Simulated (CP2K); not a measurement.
**PM6 run of C2H6SSi2 (SMILES [SiH3][SiH]1C=CS1)**

What is the vertical electron affinity of C2H6SSi2 at PM6? 

The calculation is run with CP2K 2026.2.

2 further runs of the same task are left out: 2 set aside as unsound or not needed.

### Step 1. The molecule

The species is C2H6SSi2 (11 atoms), meant as a singlet with charge 0. SMILES: `[SiH3][SiH]1C=CS1`. Geometry: a rough force-field guess.

Bond lengths: Si1–Si2 2.227 Å, Si2–C3 1.846 Å, C3–C4 1.387 Å, Si2–S5 2.122 Å, C4–S5 1.788 Å, Si1–H6 1.564 Å, Si1–H7 1.483 Å, Si1–H8 1.438 Å, Si2–H9 1.534 Å, C3–H10 1.110 Å, C4–H11 1.032 Å. Some angles: Si1–Si2–C3 113.4°, Si1–Si2–S5 116.3°, C3–Si2–S5 77.0°, Si2–C3–C4 101.2°, C3–C4–S5 101.9°, Si2–S5–C4 79.6°, Si1–Si2–H9 117.3°, C3–Si2–H9 113.7°, S5–Si2–H9 112.8°, Si2–Si1–H6 110.5°.

### Step 2. The energy at PM6

job.inp reads:

```
&GLOBAL
 PROJECT job
 RUN_TYPE ENERGY
 PRINT_LEVEL MEDIUM
&END GLOBAL

&FORCE_EVAL
 METHOD QS
 &DFT
  CHARGE 0
  MULTIPLICITY 1
  ! Quickstep
  &QS
   METHOD PM6
   EPS_DEFAULT 1.0E-10
   &SE
    &COULOMB
     CUTOFF [angstrom] 50
     RC_RANGE [angstrom] 0
    &END COULOMB
    &EXCHANGE
     CUTOFF [angstrom] 50
     RC_RANGE [angstrom] 0
    &END EXCHANGE
   &END SE
  &END QS
  ! cluster boundary conditions
  &POISSON
   PERIODIC NONE
   POISSON_SOLVER ANALYTIC
  &END POISSON
  &SCF
   SCF_GUESS ATOMIC
   EPS_SCF 1.0E-07
   MAX_SCF 50
   &OT ON
    MINIMIZER DIIS
    PRECONDITIONER FULL_SINGLE_INVERSE
   &END OT
   &OUTER_SCF
    EPS_SCF 1.0E-07
    MAX_SCF 8
   &END OUTER_SCF
  &END SCF
  &PRINT
   &MOMENTS
    PERIODIC F
    REFERENCE COM
    MAX_MOMENT 1
   &END MOMENTS
   &MO_CUBES
    NLUMO 5
    NHOMO -1
    WRITE_CUBE F
   &END MO_CUBES
   &HIRSHFELD OFF
   &END HIRSHFELD
  &END PRINT
 &END DFT
 ! atoms, cell and kinds
 &SUBSYS
  &CELL
   ABC [angstrom] 17.2 15.2 15.9
   PERIODIC NONE
  &END CELL
  &COORD
   UNIT bohr
   Si    -3.5676140    -0.0304246     1.1548116
   Si     0.4977539     1.0478531     0.9917283
   C      2.5237292    -1.4053893    -0.4369047
   C      3.4616003    -0.1362493    -2.5305323
   S      1.7423275     2.7707164    -2.4077001
   H     -5.2524938     2.3555436     1.6017319
   H     -4.5018945    -1.1391269    -1.2441957
   H     -4.1037293    -1.7332568     3.2040306
   H      1.6442507     2.2735295     3.3552087
   H      3.0921589    -3.2798087     0.3131276
   H      4.5874991    -0.8309126    -3.9621888
  &END COORD
  &TOPOLOGY
   &CENTER_COORDINATES
   &END CENTER_COORDINATES
  &END TOPOLOGY
 &END SUBSYS
&END FORCE_EVAL
```

Started as:

```sh
$ OMP_NUM_THREADS=1 cp2k.psmp -i job.inp -o job.out
```

Log:

```text
CP2K| version string:                                       CP2K version 2026.2
[...]
 GLOBAL| Method name                                                        CP2K
[...]
 GLOBAL| Run type                                                         ENERGY
[...]
                             - Atoms:                                         11
[...]
                             - Spherical basis functions:                     41
[...]
 Number of electrons:                                                         28
[...]
     1 OT DIIS     0.80E-01    0.0     0.22722747       -18.3643084847 -1.84E+01
[...]
    29 OT DIIS     0.80E-01    0.0     0.00000009       -23.7239193897 -1.79E-12
  *** SCF run converged in    29 steps ***
  Core-core repulsion energy [eV]:                           1620.84731837228742
  Core Hamiltonian energy [eV]:                              -978.19582896375175
  Two-electron integral energy [eV]:                        -2576.42433300590164
  Electronic energy [eV]:                                   -2266.40799546670269
  Total energy [eV]:                                         -645.56067709441515
  Atomic reference energy [eV]:                               647.14142921869302
  Heat of formation [kcal/mol]:                                36.45301286045120
[...]
 SE_DIPOLE| Moment [Debye]          0.32440478       1.45602307      -1.62237438
 SE_DIPOLE| Derivative [a.u.]       0.00000000       0.00000000       0.00000000
 *** WARNING in qs_scf_post_se.F:140 :: Printing of MO cube files not ***
 *** implemented for Semi-Empirical method.                           ***
 ENERGY| Total FORCE_EVAL ( QS ) energy [hartree]            -23.723919389673895
[...]
```

Wall time 2.1 s (1 thread of Intel Xeon Platinum 8488C (Sapphire Rapids), shared host); peak memory 0.19 GiB.

### Step 3. The doublet anion, same level

job.inp reads:

```
&global
  project_name job
  run_type ENERGY
  print_level MEDIUM
&end

&force_eval
  method QS
  &dft
    charge -1
    multiplicity 2
    spin_polarized T
    &qs
      method PM6
      eps_default 1.0E-10
      &se
        &coulomb
          cutoff [angstrom] 50
          rc_range [angstrom] 0
        &end
        &exchange
          cutoff [angstrom] 50
          rc_range [angstrom] 0
        &end
      &end
    &end
    &poisson
      periodic NONE
      poisson_solver ANALYTIC
    &end
    &scf
      scf_guess ATOMIC
      eps_scf 1.0E-07
      max_scf 30
      &ot ON
        minimizer DIIS
        preconditioner FULL_SINGLE_INVERSE
      &end
      &outer_scf
        eps_scf 1.0E-07
        max_scf 10
      &end
    &end
    &print
      &moments
        periodic F
        reference COM
        max_moment 1
      &end
      &mo_cubes
        nlumo 1
        nhomo -1
        write_cube F
      &end
      &hirshfeld OFF
      &end
    &end
  &end
  &subsys
    &cell
      abc [angstrom] 17.2 15.2 15.9
      periodic NONE
    &end
    &coord
      UNIT bohr
      Si    -3.5676140    -0.0304246     1.1548116
      Si     0.4977539     1.0478531     0.9917283
      C      2.5237292    -1.4053893    -0.4369047
      C      3.4616003    -0.1362493    -2.5305323
      S      1.7423275     2.7707164    -2.4077001
      H     -5.2524938     2.3555436     1.6017319
      H     -4.5018945    -1.1391269    -1.2441957
      H     -4.1037293    -1.7332568     3.2040306
      H      1.6442507     2.2735295     3.3552087
      H      3.0921589    -3.2798087     0.3131276
      H      4.5874991    -0.8309126    -3.9621888
    &end
    &topology
      &center_coordinates
      &end
    &end
  &end
&end
```

Started as:

```sh
$ OMP_NUM_THREADS=1 cp2k.psmp -i job.inp -o job.out
```

Log:

```text
CP2K| version string:                                       CP2K version 2026.2
[...]
 GLOBAL| Method name                                                        CP2K
[...]
 GLOBAL| Run type                                                         ENERGY
[...]
                             - Atoms:                                         11
[...]
                             - Spherical basis functions:                     41
[...]
 Number of electrons:                                                         15
[...]
     1 OT DIIS     0.80E-01    0.0     0.10620628       -18.5166835717 -1.85E+01
[...]
     4 OT DIIS     0.80E-01    0.0     0.00000009       -23.7742873910 -8.98E-12
  *** SCF run converged in     4 steps ***
  Core-core repulsion energy [eV]:                           1620.84731837228742
  Core Hamiltonian energy [eV]:                             -1000.56682031224204
  Two-electron integral energy [eV]:                        -2534.42351634606121
  Electronic energy [eV]:                                   -2267.77857848527265
  Total energy [eV]:                                         -646.93126011298523
  Atomic reference energy [eV]:                               647.14142921869302
  Heat of formation [kcal/mol]:                                 4.84661509895741
[...]
 SE_DIPOLE| Moment [Debye]         -0.27318100       2.18189276       0.17320879
 SE_DIPOLE| Derivative [a.u.]       0.00000000       0.00000000       0.00000000
 *** WARNING in qs_scf_post_se.F:140 :: Printing of MO cube files not ***
 *** implemented for Semi-Empirical method.                           ***
 ENERGY| Total FORCE_EVAL ( QS ) energy [hartree]            -23.774287391014624
[...]
```

Run time: 4.8 s. Hardware: 1 thread of Intel Xeon Platinum 8488C (Sapphire Rapids), shared host; peak memory 0.19 GiB.

### Step 4. What came out

At PM6:

| quantity | value |
| --- | --- |
| singlet C2H6SSi2: total energy | -23.72392 Eh |
| singlet C2H6SSi2: dipole moment | 2.20 D |
| singlet C2H6SSi2: heat of formation | 36.5 kcal/mol |
| doublet anion: total energy | -23.77429 Eh |
| doublet anion: heat of formation | 4.8 kcal/mol |
| vertical electron affinity (to the doublet anion) | 1.371 eV |

In words: At fixed nuclei the extra electron is bound by 1.37 eV (132 kJ/mol). A minimal valence basis can't be trusted even for the sign of an electron affinity.
